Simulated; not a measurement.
Write a Python script for the DFT code, driven from Python that makes harmonic frequencies at the relaxed geometry of C2H3AlFNO, SMILES [CH3][Al]([F])[N]=C=O. Use (for the species named): PBE, cc-pVDZ basis, multiplicity 1.

```
atom    x (Å)    y (Å)    z (Å)
   C  -0.3402  -1.1924   0.7311
  Al   1.0133  -0.2019  -0.3256
   F   2.5867  -0.9745  -0.6045
   N   0.7386   1.5459  -1.0472
   C  -0.4634   2.0758  -0.8737
   O  -1.5670   2.6326  -0.6744
   H  -0.6366  -0.5367   1.6090
   H  -1.2452  -1.2796   0.0745
   H   0.0023  -2.1156   1.0937
```

The script, `c2h3alfno.py`:
```python
import logging
import sys

import dft as az
import numpy as np

logging.basicConfig(stream=sys.stdout, format="%(name)s: %(message)s")
log = logging.getLogger("run")
log.setLevel(logging.INFO)

molecule = (
    az.Crystal.molecule()
    .atom("C", [-0.3402, -1.1924, 0.7311])
    .atom("Al", [1.0133, -0.2019, -0.3256])
    .atom("F", [2.5867, -0.9745, -0.6045])
    .atom("N", [0.7386, 1.5459, -1.0472])
    .atom("C", [-0.4634, 2.0758, -0.8737])
    .atom("O", [-1.567, 2.6326, -0.6744])
    .atom("H", [-0.6366, -0.5367, 1.609])
    .atom("H", [-1.2452, -1.2796, 0.0745])
    .atom("H", [0.0023, -2.1156, 1.0937])
)

base = (
    molecule.calculation()
    .basis(gaussian="cc-pVDZ")
    .functional("PBE")
)
symbols = [site.symbol for site in molecule.cartesian_sites]
start = np.array([site.position_ang for site in molecule.cartesian_sites], dtype=float)
rep = base.relax(force_tolerance=0.003).run(threads=1, pin="off").report
end = np.array(rep["positions_ang"])

log.info("bond        before    after (A)")
for i, j in [(0, 1), (0, 6), (0, 7), (0, 8), (1, 2), (1, 3), (3, 4), (4, 5)]:
    d0, d1 = (np.linalg.norm(xyz[i] - xyz[j]) for xyz in (start, end))
    print(f"{symbols[i]}{i}-{symbols[j]}{j}".ljust(10), f"{d0:8.4f} {d1:8.4f}")

minimum = az.Crystal.molecule()
for symbol, xyz in zip(symbols, end):
    minimum = minimum.atom(symbol, xyz.tolist())
vibrating = (
    minimum.calculation()
    .basis(gaussian="cc-pVDZ")
    .functional("PBE")
    .phonons(temperatures=(100, 500, 100))
)
vib = vibrating.run(threads=1, pin="off").report["vibrations"]
sums = vib["harmonic_sums"]
modes = [m["omega_inv_cm"] for m in sums["modes_at_gamma"] if m["rigid_motion"] == "no"]
print("frequencies (1/cm):", " ".join(f"{w:.0f}" for w in modes))
print("imaginary modes:", sum(w < 0 for w in modes), " zero-point energy:", round(sums["zero_point_energy_ev"], 4), "eV")
log.info("T (K)   F_vib (eV)   S_vib (meV/K)   C_vib (meV/K)")
for row in zip(sums["temperatures_k"], sums["vibrational_free_energy_ev"], vib["entropy_ev_per_k"], vib["heat_capacity_ev_per_k"]):
    log.info(f"{row[0]:6.1f} {row[1]:11.4f} {1000 * row[2]:13.4f} {1000 * row[3]:15.4f}")
```

```console
$ python c2h3alfno.py
run: bond        before    after (A)
C0-Al1       1.9823   1.9459
C0-H6        1.1351   1.1097
C0-H7        1.1215   1.1076
C0-H8        1.0493   1.1098
Al1-F2       1.7749   1.7047
Al1-N3       1.9108   1.8025
N3-C4        1.3250   1.2196
C4-O5        1.2521   1.1854
frequencies (1/cm): 31 36 61 160 218 229 477 584 590 662 667 706 836 1168 1372 1374 1422 2331 2980 3066 3087
imaginary modes: 0  zero-point energy: 1.3673 eV
run: T (K)   F_vib (eV)   S_vib (meV/K)   C_vib (meV/K)
run:  100.0      1.3444        0.4629          0.3925
run:  200.0      1.2805        0.8025          0.6125
run:  300.0      1.1856        1.0898          0.8112
run:  400.0      1.0636        1.3455          0.9667
run:  500.0      0.9174        1.5746          1.0870
```

The frequencies are harmonic and unscaled, in a modest basis. The result belongs to the one conformer reached from this start, and soft torsions count as harmonic oscillators. The whole script took 6.6 min on 1 thread of Intel(R) Xeon(R) Platinum 8488C (Sapphire Rapids), on a shared host, peak memory 0.25 GiB.

(Lines on the test bed's own set-up are left out of the output.)
